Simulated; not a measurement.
# Zr3SiW: from a guess to a relaxed structure, part 3 of 3

Where does this trial cell of Zr3SiW go when cell and atoms are let free?

DFT PBE, scalar-relativistic, plane waves, PAW.

### Step 4. Spin check on a coarse mesh

input.yaml reads:

```yaml
crystal:
  lattice:
    - [4.8574886264, 0.0, 0.0]
    - [0.0, 4.8574886264, 0.0]
    - [0.0, 0.0, 4.8574886264]
  atoms:
    - { symbol: Zr, position: [0.0, 0.5, 0.0], spin: 1.0 }
    - { symbol: Zr, position: [0.0, 0.0, 0.5], spin: 1.0 }
    - { symbol: Zr, position: [0.5, 0.0, 0.0], spin: 1.0 }
    - { symbol: Si, position: [0.0, 0.0, 0.0] }
    - { symbol: W, position: [0.5, 0.5, 0.5] }
basis:
  ecutwfc: 420
kpoints:
  mp_grid: { grid: [4, 4, 4] }
hamiltonian:
  xc: pbe
scf:
  occupations: { method: gaussian, width: 0.1 }
  lower_state_search: "off"
output:
  forces: true
  stress: true
  eigenvalues: true
  populations: true
magnetization:
  spin_polarized: true
```

The run is started by

```sh
$ dft run input.yaml --threads 1 --pin off --max-ram 2560MiB --backend cpu --events-out ev --progress --plain --runs-dir out
```

Output, shortened:

```text
[...]
SCF converged after 18 iterations
Magnetization: 0.0000 μB (27.0000 up, 27.0000 down)
Absolute magnetization: 0.0000 μB (∫|ρ↑−ρ↓|, with the PAW one-centre terms)
Spin contamination: 0.0000 ħ² per cell (⟨S²⟩ above its minimum at these occupations)
[...]
       -0.000000       0.101959       0.000000
        0.000000       0.000000       0.101959
  P = ⅓ Tr σ = 0.1020 GPa (1.020 kbar)
--- Band table (eV; the first three rows and the last of 20) ---
[...]
--- Löwdin populations: 5 sites ---
  site symbol       q [e]    m [muB]
     0     Zr     11.7921    -0.0000
     1     Zr     11.7921    -0.0000
     2     Zr     11.7921    -0.0000
     3     Si      4.3274    -0.0000
     4      W     13.7626     0.0000
  spilling = 0.009881 (of n_electrons = 54.000000)
```

It took 5.8 s on 1 thread of Intel Xeon 6975P-C (Granite Rapids), shared host; peak memory 0.46 GiB.

By site:

```tsv
atom	Löwdin electrons
Zr1	11.79
Zr2	11.79
Zr3	11.79
Si4	4.33
W5	13.76
```

The Löwdin counts miss 0.53 of the 54 electrons, which the atomic orbitals do not span, so they are no charges.

The same cell is solved with trial moments on Zr. The largest site moment that stays is 0.00 μB and the cell's total 0.00 μB. The workflow keeps spin only above 0.25 μB on a site, so the next run goes without spin.

### Step 5. Full relaxation

The end of the coarse run is made exact in the group found at a tolerance of 0.06 Å and reduced to its primitive cell.

input.yaml reads:

```yaml
crystal:
  lattice:
    - [4.8574886264, 0.0, 0.0]
    - [0.0, 4.8574886264, 0.0]
    - [0.0, 0.0, 4.8574886264]
  atoms:
    - { symbol: Zr, position: [0.0, 0.5, 0.0] }
    - { symbol: Zr, position: [0.0, 0.0, 0.5] }
    - { symbol: Zr, position: [0.5, 0.0, 0.0] }
    - { symbol: Si, position: [0.0, 0.0, 0.0] }
    - { symbol: W, position: [0.5, 0.5, 0.5] }
basis:
  ecutwfc: 420
kpoints:
  mp_grid: { grid: [8, 8, 8] }
hamiltonian:
  xc: pbe
scf:
  occupations: { method: gaussian, width: 0.1 }
output:
  forces: true
  stress: true
  eigenvalues: true
relax:
  adjacent_minimum: "off"
  f_tol: 0.01
  max_steps: 80
  cell: { stress_tol: 0.05 }
```

The run is started by

```sh
$ dft run input.yaml --threads 1 --pin off --max-ram 2560MiB --backend cpu --events-out ev --progress --plain --runs-dir out
```

Output, shortened:

```text
Warning: RAYON_NUM_THREADS=1 ignored (pool sized by the plan → 1); use --threads N
[...]
[... 5 set-up lines as earlier in the session ...]
[...]
Crystal: 5 atoms, lattice volume = 114.613 Å³
[...]
  F+E_penalty+E_count = -23568.71989760 eV   max|allowed force component| = 1.499e-29 eV/Å   (the final SCF, on the basis selected at the relaxed cell)
  cell:  # Å, volume = 114.6134 Å³
    - [4.8574886264, 0.0, 0.0]
    - [0.0, 4.8574886264, 0.0]
    - [0.0, 0.0, 4.8574886264]
  atoms:
    - { symbol: Zr, position: [0.0, 0.5, 0.0] }
    - { symbol: Zr, position: [0.0, 0.0, 0.5] }
    - { symbol: Zr, position: [0.5, 0.0, 0.0] }
    - { symbol: Si, position: [0.0, 0.0, 0.0] }
    - { symbol: W, position: [0.5, 0.5, 0.5] }
```

Run time: 8.4 s. Hardware: 1 thread of Intel Xeon 6975P-C (Granite Rapids), shared host; peak memory 0.48 GiB.

Step by step:

```
step  energy from step 1 (eV/cell)  largest force component (eV/Å)  pressure (GPa)  volume (Å³)
   1                        0.0000                          0.0000            0.02       114.61
   2                        0.0000                          0.0000            0.02       114.61
```

Step 1 is the start. Step 2 repeats the geometry before it on a plane-wave basis chosen anew for that cell, so its energy need not be comparable with the rows above.

|  | before | after | change |
| --- | --- | --- | --- |
| a (Å) | 4.857 | 4.857 | 0.0 % |
| b (Å) | 4.857 | 4.857 | 0.0 % |
| c (Å) | 4.857 | 4.857 | 0.0 % |
| volume (Å³/atom) | 22.92 | 22.92 | 0.0 % |
| shortest distance (Å) | 2.429 | 2.429 | 0.0 % |
| space group (0.01 Å) | Pm-3m | Pm-3m | same |

The run keeps the 48 symmetry operations of the start, so it could not have lowered the symmetry.

### Step 6. Changing settings: xc pbesol, dispersion d3bj, ecutwfc left out

Edit input.yaml of step 5 so:

```diff
@@ -11,4 +11,2 @@
     - { symbol: W, position: [0.5, 0.5, 0.5] }
-basis:
-  ecutwfc: 420
 kpoints:
@@ -16,3 +14,4 @@
 hamiltonian:
-  xc: pbe
+  xc: pbesol
+  dispersion: d3bj
 scf:
@@ -21,8 +20,3 @@
   forces: true
+  eigenvalues: true
   stress: true
-  eigenvalues: true
-relax:
-  adjacent_minimum: "off"
-  f_tol: 0.01
-  max_steps: 80
-  cell: { stress_tol: 0.05 }
```

The run is started by

```sh
$ dft run input.yaml --threads 1 --pin off --max-ram 2560MiB --backend cpu --events-out ev --progress --plain --runs-dir out
```

Output, shortened:

```text
Warning: RAYON_NUM_THREADS=1 ignored (pool sized by the plan → 1); use --threads N
[...]
[... 4 set-up lines as earlier in the session ...]
Functional definition: PBEsol
[...]
Crystal: 5 atoms, lattice volume = 114.613 Å³
Basis set: ecut = 420 eV, 2205 PW (Γ), exchange–correlation on 72×72×72 points (8 copies of the dense FFT grid, shifted against one another)
[...]
WARN: dispersion: an atom stands within reach of a switch of its C6 between two reference coordination numbers of its element: through that C6 alone, e_disp changes by 0.025 eV or more while the distances to its neighbours run over a stretch of 0.05 Å that contains this geometry (sites [...]
Entropy (-TS):   -0.022091 eV (-4.418 meV/atom)
Fermi energy:    11.752511 eV
[...]
--- Forces (eV/Å), atoms counted from 1 ---
  atom   1  Zr     0.00000000    -0.00000000    -0.00000000
  atom   2  Zr     0.00000000     0.00000000    -0.00000000
  atom   3  Zr     0.00000000    -0.00000000    -0.00000000
  atom   4  Si    -0.00000000     0.00000000    -0.00000000
  atom   5  W      0.00000000    -0.00000000    -0.00000000
[...]
--- Stress (GPa, compression-positive) ---
       -6.884036      -0.000000       0.000000
       -0.000000      -6.884036       0.000000
        0.000000       0.000000      -6.884036
  P = ⅓ Tr σ = -6.8840 GPa (-68.840 kbar)
--- Band table (eV; the first three rows and the last of 35) ---
[...]
```

Run time: 3.7 s. Hardware: 1 thread of Intel Xeon 6975P-C (Granite Rapids), shared host; peak memory 0.47 GiB.

```tsv
run	ending	energy change	pressure (GPa)	gap (eV)	force (eV/Å)	cycles	time
step 5	converged	-	0.0	0.00	0.00	-	8.4 s
variant	converged	not comparable	-6.9	0.00	0.00	7	3.7 s
```

After a change of functional the difference of the totals has no physical meaning; the pressure goes from 0.0 to -6.9 GPa. The dispersion term changed too.

### Step 7. Summary of results

The summary covers parts 1 to 3. Changes of volume or cell count from the first structure of part 1.

| quantity | value |
| --- | --- |
| symmetry at the end (tolerance 0.05 Å) | space group Pm-3m (No. 221) |
| conventional cell | a = 4.857 Å, b = 4.857 Å, c = 4.857 Å, α = 90.00°, β = 90.00°, γ = 90.00° |
| volume | 22.92 Å³/atom |
| energy over the elements | +0.69 eV/atom |
| gap on the mesh | none (metal) |

In words: The symmetry goes from space group R-3m (No. 166) to space group Pm-3m (No. 221), and the volume per atom grows by 34.9 % from the first guess. With a positive formation energy it can't be a ground state. No finished test with a distortion of lower symmetry is shown, so the end may be a saddle point. The runs treat W without spin-orbit coupling. Other magnetic orders were not searched.
